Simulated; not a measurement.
# MoSe: magnetic states, part 2 of 3

This session on MoSe sets out to find which magnetic order is lowest.

DFT PBE+U, scalar-relativistic, plane waves, PAW.

### 3 Relaxing from the start: ferromagnetic

Contents of input.yaml:

```yaml
crystal:
  lattice:
    - [0.0, 2.8639245983, 2.8639245983]
    - [2.8639245983, 0.0, 2.8639245983]
    - [2.8639245983, 2.8639245983, 0.0]
  atoms:
    - { symbol: Mo, position: [0.0, 0.0, 0.0], spin: 2.0 }
    - { symbol: Se, position: [0.5, 0.5, 0.5] }
basis:
  ecutwfc: 420
kpoints:
  mp_grid: { grid: [12, 12, 12] }
hamiltonian:
  xc: pbe
  hubbard: { sites: [{ species: Mo, l: d, u_eff: 4.38 }] }
scf:
  occupations: { method: gaussian, width: 0.1 }
output:
  forces: true
  stress: true
  eigenvalues: true
  populations: true
magnetization:
  spin_polarized: true
relax:
  adjacent_minimum: "off"
  f_tol: 0.01
  max_steps: 60
  cell: { stress_tol: 0.05 }
```

Run with:

```bash
dft run input.yaml --threads 1 --pin off --max-ram 2560MiB --backend cpu --events-out ev --progress --plain --runs-dir out
```

Standard output:

```text
Warning: RAYON_NUM_THREADS=1 ignored (pool sized by the plan → 1); use --threads N
Mo: projections on atomic orbitals take those of the free atom [Ar 3d10] 4s2 4p6 4d5 5s1, of charge +0.00 (hamiltonian.pseudopotentials.projection_atoms); the dataset's partial waves leave at most 6.0e-6 of an orbital's norm unspanned inside its sphere
Se: projections on atomic orbitals take those of the free atom [Ar] 3d10 4s2 4p4, of charge +0.00 (hamiltonian.pseudopotentials.projection_atoms); the dataset's partial waves leave at most 2.3e-6 of an orbital's norm unspanned inside its sphere
Engine: dft, x86_64-unknown-linux-gnu
Pseudopotentials: kind: paw
Pseudopotential: Mo, paw, valence charge 14, recommended cutoff 420 eV (normal), Mo.paw
Pseudopotential: Se, paw, valence charge 16, recommended cutoff 420 eV (normal), Se.paw
Functional definition: PBE
  parameter kappa = 0.804
  parameter beta = 0.06672455060314922
  exchange = pbe_x(kappa = kappa, mu = beta*pi^2/3)
  correlation = pbe_c(beta = beta)
Crystal: 2 atoms, lattice volume = 46.980 Å³
Basis set: ecut = 420 eV, 941 PW (Γ), exchange–correlation on 60×60×60 points (8 copies of the dense FFT grid, shifted against one another)
Bands: 20, of which v1, the nominal top of the filled ones, is band 15 counted from 1 (14 counted from 0)
Symmetry: 48 space group operations
Space group: Fm-3m (ITA 225), of the structure as read, at distance tolerance 3.6e-5 Å
Magnetic group: BNS 225.116 (UNI 1618), of the structure as read, at distance tolerance 3.6e-5 Å
k-points: 72 of 1728
Non-local potential: Mo, projectors of the file, l = 0: 3, l = 1: 2, l = 2: 2, l = 3: 1
Non-local potential: Se, projectors of the file, l = 0: 2, l = 1: 2, l = 2: 3, l = 3: 1
PAW form: soft (Blöchl's): semilocal exchange-correlation on the pseudo side does not see the compensation charge
PAW one-centre angular grid: Mo, 590 points (default); XC on 64 Gauss nodes
PAW one-centre angular grid: Se, 590 points (default); XC on 64 Gauss nodes
Initial density: superposition of atomic densities (chi_scale 0.1, normalization cell)
Starting moments: Σ|m| = 2 μB on 1 of 2 sites
Initial wavefunctions: pseudopotential atomic-orbital guess
Functional: x = pbe(κ = 0.804, μ = 0.2195149727645171), c = pbe(β = 0.06672455060314922)
SCF iter   1: F=—  HF=-10420.178374 eV  |F-HF|=—  |Δ(HF+E_count)|=         —  Δρ=5.65e-2 (↑2.99e-2 ↓5.65e-2)  dr2=1.57e0  dr2_m=6.84e-1  M=3.684 μB ∫|m|=3.715 μB  β_m=1.00  ethr=3.10e-3  ⟨swp⟩=5.5  Hψ=12789  notcnv=0
preconditioner: auto → Kerker (q_TF=auto, 2.532 Å⁻¹)  [metal: Δε(μ)=0.039 eV  Ē_g=8.171 eV  σ=0.100 eV  W_gap=0.22  n_scr=14 (ndim 8)  ℏωp=18.8 eV  f_vac=0.000  D(μ)=1.46/eV (n_scr^D=14)]
spin=Collinear: Kerker preconditioning applied to the charge; magnetization (m = ρ↑ − ρ↓) channel mixes plain (no charge-response kernel on spin).
SCF iter   2: F=—  HF=-10421.077517 eV  |F-HF|=—  |Δ(HF+E_count)|=   8.99e-1  Δρ=2.15e-2 (↑8.40e-3 ↓2.15e-2)  dr2=6.14e-1  dr2_m=4.15e-2  M=3.999 μB ∫|m|=4.146 μB  β_m=1.00  ethr=3.10e-3  ⟨swp⟩=2.1  Hψ=4870  notcnv=0  defer=93
SCF iter   3: F=—  HF=-10421.316341 eV  |F-HF|=—  |Δ(HF+E_count)|=   2.39e-1  Δρ=7.29e-3 (↑6.48e-3 ↓7.29e-3)  dr2=4.07e-2  dr2_m=1.05e-2  M=4.000 μB ∫|m|=4.288 μB  β_m=1.00  ethr=2.05e-3  ⟨swp⟩=2.1  Hψ=4174  notcnv=0  defer=93
SCF iter   4: F=—  HF=-10421.505388 eV  |F-HF|=—  |Δ(HF+E_count)|=   1.89e-1  Δρ=4.64e-3 (↑4.64e-3 ↓2.89e-3)  dr2=1.33e-2  dr2_m=1.81e-3  M=4.000 μB ∫|m|=4.358 μB  β_m=1.00  ethr=1.36e-4  ⟨swp⟩=2.2  Hψ=4679  notcnv=0  defer=93
SCF iter   5: F=—  HF=-10421.607042 eV  |F-HF|=—  |Δ(HF+E_count)|=   1.02e-1  Δρ=1.14e-3 (↑1.14e-3 ↓8.92e-4)  dr2=9.75e-4  dr2_m=1.78e-4  M=4.000 μB ∫|m|=4.388 μB  β_m=0.30  ethr=4.43e-5  ⟨swp⟩=2.0  Hψ=5546  notcnv=0  defer=93
Mixer restart at iter 5: flushing history
spin-set hold released at iteration 5 (site moments contracting): the magnetisation degrees of freedom join the quasi-Newton model from the next iteration; the mixer history was flushed
SCF iter   6: F=—  HF=-10421.660048 eV  |F-HF|=—  |Δ(HF+E_count)|=   5.30e-2  Δρ=1.25e-3 (↑1.25e-3 ↓8.43e-4)  dr2=8.20e-4  dr2_m=2.88e-4  M=4.000 μB ∫|m|=4.405 μB  β_m=0.65  ethr=3.25e-6  ⟨swp⟩=2.0  Hψ=4736  notcnv=0  defer=93
SCF iter   7: F=—  HF=-10421.716836 eV  |F-HF|=—  |Δ(HF+E_count)|=   5.68e-2  Δρ=7.32e-4 (↑7.32e-4 ↓5.70e-4)  dr2=3.08e-4  dr2_m=1.38e-4  M=4.000 μB ∫|m|=4.455 μB  β_m=0.69  ethr=2.73e-6  ⟨swp⟩=2.1  Hψ=5268  notcnv=0  defer=93
SCF iter   8: F=—  HF=-10421.717031 eV  |F-HF|=—  |Δ(HF+E_count)|=   1.94e-4  Δρ=3.56e-4 (↑3.56e-4 ↓2.61e-4)  dr2=9.60e-5  dr2_m=2.77e-5  M=4.000 μB ∫|m|=4.462 μB  β_m=0.82  ethr=1.03e-6  ⟨swp⟩=2.0  Hψ=5112  notcnv=0  defer=93
SCF iter   9: F=—  HF=-10421.717098 eV  |F-HF|=—  |Δ(HF+E_count)|=   6.71e-5  Δρ=7.34e-5 (↑6.96e-5 ↓7.34e-5)  dr2=1.00e-5  dr2_m=5.90e-7  M=4.000 μB ∫|m|=4.467 μB  β_m=0.91  ethr=3.20e-7  ⟨swp⟩=2.5  Hψ=4908  notcnv=0  defer=93
SCF iter  10: F=—  HF=-10421.717104 eV  |F-HF|=—  |Δ(HF+E_count)|=   5.82e-6  Δρ=2.42e-5 (↑2.39e-5 ↓2.42e-5)  dr2=1.30e-6  dr2_m=2.46e-8  M=4.000 μB ∫|m|=4.468 μB  β_m=0.95  ethr=3.34e-8  ⟨swp⟩=2.5  Hψ=4094  notcnv=0  defer=93
SCF iter  11: F=-10421.717105 eV  HF=-10421.717105 eV  |F-HF|=9.87e-8  |Δ(HF+E_count)|=   1.54e-6  Δρ=6.73e-6 (↑6.53e-6 ↓6.73e-6)  dr2=5.74e-8  dr2_m=7.55e-9  M=4.000 μB ∫|m|=4.467 μB  ethr=3.33e-10  ⟨swp⟩=5.3  Hψ=11073  notcnv=0
SCF 1 converged in 11 iterations: F = -10421.717105 eV  dr2 = 5.74e-8
relax step   1: F+E_penalty+E_count = -10421.71710531 eV  Δ(F+E_penalty+E_count) = +0.000e0 eV  max|allowed force component| = 8.957e-31 eV/Å  Δτ_max = 0.0000 Å  P = -0.003 GPa  Ω = 46.980 Å³  (11 SCF iters, dr2 threshold 1.00e-7 eV, accepted)
Initial density: handed on by an earlier stage of this run
Starting moments: Σ|m| = 2 μB on 1 of 2 sites; this step starts from the density that it was given
Initial wavefunctions: pseudopotential atomic-orbital guess (no wavefunctions were taken with the density)
iter 1 solved again at ethr=9.17e-9 eV; its pass at ethr=3.10e-3 eV (dr2=2.75e-6 eV) is discarded
SCF iter   1: F=—  HF=-10421.717105 eV  |F-HF|=—  |Δ(HF+E_count)|=         —  Δρ=6.74e-6 (↑6.51e-6 ↓6.74e-6)  dr2=5.69e-8  dr2_m=7.64e-9  M=4.000 μB ∫|m|=4.467 μB  β_m=0.30  ethr=9.17e-9  ⟨swp⟩=3.7  Hψ=21654  notcnv=0
preconditioner: auto → Kerker (q_TF=auto, 2.532 Å⁻¹)  [metal: Δε(μ)=0.044 eV  Ē_g=9.227 eV  σ=0.100 eV  W_gap=0.24  n_scr=14 (ndim 8)  ℏωp=18.8 eV  f_vac=0.001  D(μ)=0.64/eV (n_scr^D=0)]
spin=Collinear: Kerker preconditioning applied to the charge; magnetization (m = ρ↑ − ρ↓) channel mixes plain (no charge-response kernel on spin).
SCF iter   2: F=—  HF=-10421.717105 eV  |F-HF|=—  |Δ(HF+E_count)|=   1.16e-8  Δρ=5.56e-6 (↑5.43e-6 ↓5.56e-6)  dr2=4.19e-8  dr2_m=4.83e-9  M=4.000 μB ∫|m|=4.467 μB  β_m=0.65  ethr=1.90e-10  ⟨swp⟩=1.8  Hψ=3236  notcnv=0
SCF iter   3: F=—  HF=-10421.717105 eV  |F-HF|=—  |Δ(HF+E_count)|=   8.45e-8  Δρ=9.25e-7 (↑8.06e-7 ↓9.25e-7)  dr2=1.99e-9  dr2_m=3.33e-11  M=4.000 μB ∫|m|=4.467 μB  β_m=0.61  ethr=1.40e-10  ⟨swp⟩=2.0  Hψ=3704  notcnv=0
SCF iter   4: F=—  HF=-10421.717105 eV  |F-HF|=—  |Δ(HF+E_count)|=   1.14e-9  Δρ=5.99e-7 (↑4.49e-7 ↓5.99e-7)  dr2=2.01e-10  dr2_m=7.70e-11  M=4.000 μB ∫|m|=4.467 μB  β_m=0.80  ethr=6.65e-12  ⟨swp⟩=2.0  Hψ=4889  notcnv=0
SCF iter   5: F=—  HF=-10421.717105 eV  |F-HF|=—  |Δ(HF+E_count)|=  3.22e-10  Δρ=1.51e-7 (↑1.51e-7 ↓1.42e-7)  dr2=2.64e-11  dr2_m=5.15e-12  M=4.000 μB ∫|m|=4.467 μB  β_m=0.90  ethr=1.00e-12  ⟨swp⟩=2.0  Hψ=4378  notcnv=0
SCF iter   6: F=-10421.717105 eV  HF=-10421.717105 eV  |F-HF|=0.00e0  |Δ(HF+E_count)|=  2.73e-11  Δρ=2.43e-8 (↑2.42e-8 ↓2.43e-8)  dr2=4.13e-13  dr2_m=1.45e-13  M=4.000 μB ∫|m|=4.467 μB  ethr=1.00e-12  ⟨swp⟩=5.0  Hψ=10594  notcnv=0
SCF 2 converged in 6 iterations: F = -10421.717105 eV  dr2 = 4.13e-13
relax step   2: F+E_penalty+E_count = -10421.71710533 eV  Δ(F+E_penalty+E_count) = -2.242e-8 eV  max|allowed force component| = 2.219e-31 eV/Å  Δτ_max = 0.0000 Å  P = -0.004 GPa  Ω = 46.980 Å³  stress off target by 3.78e-3 GPa  SCF on the basis re-selected at this cell (its energy is not comparable with the rows above)  (6 SCF iters)
basis re-selected at this cell: Δ(F+E_penalty+E_count) = -2.242e-8 eV, ΔP = -0.001 GPa vs the last step (what re-selecting the basis moved, of the pressure what is left beyond the Pulay correction that the steps carried, after the strain that the cell walked since its last selection, with what the two solves' SCF thresholds leave and, on support functions, any second-order correction that the steps lacked; it is no measure of the basis error at this ecutwfc). This SCF's stress stands 3.78e-3 GPa from its target on what of the cell is left free (relax.cell.stress_tol is 5.00e-2 GPa) and its largest allowed force component is 2.22e-31 eV/Å (relax.f_tol is 1.00e-2 eV/Å): within both
SCF converged after 6 iterations
Magnetization: 4.0000 μB (17.0000 up, 13.0000 down)
Absolute magnetization: 4.4521 μB (∫|ρ↑−ρ↓|, with the PAW one-centre terms)
Spin contamination: 0.1640 ħ² per cell (⟨S²⟩ above its minimum at these occupations)
Per-site moments (μB) at R_I (Å): [(3.3841353536062377, 1.1813688967987501), (-0.20739781954648326, 1.1813688967987501)]
Free energy (F): -10421.717105 eV
Harris-Foulkes:  -10421.717105 eV  (|F-HF|=0.00e0)
Internal energy: -10421.713891 eV  (E = F + TS)
E sigma→0 (E₀):  -10421.715498 eV
Entropy (-TS):   -0.003214 eV (-1.607 meV/atom)
Fermi energy:    11.299306 eV
--- Per-component energies (eV) ---
  E_band       = -526.691391
  E_kinetic    = 559.466243
  E_local      = -3453.721882  (includes V_loc(G=0)·N_el)
  E_nonlocal   = -446.746408
  E_hartree    = 1537.566636
  E_xc         = -286.004535
  E_vxc        = -324.820413  (∫ρ·V_xc dr)
  E_hubbard    = 1.562880  (on-site DFT+U / exact-exchange correction)
  E_vhub       = -7.576616  (the Hubbard potential's part of the band-sum identity)
  E_paw        = -5115.252312  (= ΣΔE_a)
  E_vpaw       = 71.574969  (= ΣTr[D̂ρ^β])
  E_aug_tail   = -0.000538  (compensation charges beyond the density's cutoff)
  E_ewald      = -3218.583976
  E_smearing   = -0.003214  (= −TS)
  E_closure    = -0.000000  (closes the sum)
  Σ components = -10421.717105   (vs F -10421.717105, Δ=0.00e0)
--- Forces (eV/Å), atoms counted from 1 ---
  atom   1  Mo    -0.00000000     0.00000000    -0.00000000
  atom   2  Se    -0.00000000     0.00000000    -0.00000000
  max |Σ_I F_I| component: 1.27e-30 eV/Å
--- Stress (GPa, compression-positive) ---
       -0.003776      -0.000000      -0.000000
        0.000000      -0.003776      -0.000000
        0.000000       0.000000      -0.003776
  P = ⅓ Tr σ = -0.0038 GPa (-0.038 kbar)
--- Band table (eV; the first three rows and the last of 144) ---
  k-point 0 ↑: bands = ["-50.2699", "-36.5208", "-36.5208", "-36.5150", "-36.5150", "-36.5150", "-24.4970", "-24.4970", "-24.4970", "-2.4918", "7.3470", "7.3470", "7.3470", "8.6589", "8.6589", "9.8051", "9.8051", "9.8051", "12.1006", "19.4323"]
  k-point 1 ↑: bands = ["-50.2698", "-36.5208", "-36.5208", "-36.5150", "-36.5150", "-36.5150", "-24.4992", "-24.4973", "-24.4973", "-2.4397", "7.2127", "7.3580", "7.3580", "8.3421", "8.3421", "9.4364", "10.2535", "10.2535", "12.6736", "19.2987"]
  k-point 2 ↑: bands = ["-50.2697", "-36.5207", "-36.5207", "-36.5149", "-36.5149", "-36.5149", "-24.5051", "-24.4979", "-24.4979", "-2.2920", "6.7508", "7.2762", "7.2762", "8.0176", "8.0176", "9.0157", "11.0683", "11.0683", "13.7213", "18.6697"]
  k-point 71 ↓: bands = ["-47.9336", "-36.5509", "-36.5508", "-36.5491", "-36.5491", "-36.5490", "-21.9085", "-21.9085", "-21.8999", "-1.6046", "7.5438", "7.5438", "7.7805", "14.4175", "14.7625", "14.7625", "14.9906", "16.0135", "18.2693", "19.2109"]
Occupation matrices written to <dir>
--- Relaxed structure (1 steps of the walk, 1 accepted, 1 SCFs on fresh bases) ---
  F+E_penalty+E_count = -10421.71710533 eV   max|allowed force component| = 2.219e-31 eV/Å   (the final SCF, on the basis selected at the relaxed cell)
  cell:  # Å, volume = 46.9802 Å³
    - [0.0, 2.8639245983, 2.8639245983]
    - [2.8639245983, 0.0, 2.8639245983]
    - [2.8639245983, 2.8639245983, 0.0]
  atoms:
    - { symbol: Mo, position: [0.0, 0.0, 0.0] }
    - { symbol: Se, position: [0.5, 0.5, 0.5] }
--- Löwdin populations: 2 sites ---
  site symbol       q [e]    m [muB]
     0     Mo     13.4244     4.2752
     1     Se     16.4990    -0.3161
  spilling = 0.002551 (of n_electrons = 30.000000)
```

Wall time 43 s (1 thread of Intel Xeon at 2.50GHz (Skylake/Cascade Lake), shared host); peak memory 0.51 GiB.

Step by step:

| step | energy from step 1 (eV/cell) | largest force component (eV/Å) | pressure (GPa) | volume (Å³) |
| --- | --- | --- | --- | --- |
| 1 | 0.0000 | 0.0000 | 0.00 | 46.98 |
| 2 | 0.0000 | 0.0000 | 0.00 | 46.98 |

Step 1 is the start. Step 2 repeats the geometry before it on a plane-wave basis chosen anew for that cell, so its energy need not be comparable with the rows above.

Lengths and angles in the start's conventional setting:

|  | before | after | change |
| --- | --- | --- | --- |
| a (Å) | 5.728 | 5.728 | 0.0 % |
| b (Å) | 5.728 | 5.728 | 0.0 % |
| c (Å) | 5.728 | 5.728 | 0.0 % |
| volume (Å³/atom) | 23.49 | 23.49 | 0.0 % |
| shortest distance (Å) | 2.864 | 2.864 | 0.0 % |
| space group (0.01 Å) | Fm-3m | Fm-3m | same |

The run keeps the 48 symmetry operations of the start, so it could not have lowered the symmetry.

Read-out: -5210.8577 eV/atom at zero smearing, volume 23.49 Å³/atom and no gap on the mesh. Site moments in spheres: Mo +3.38, Se -0.21 μB; cell moment 4.00 μB. The log warns that the count of filled bands differs between k-points.

[end of part 2 of 3]
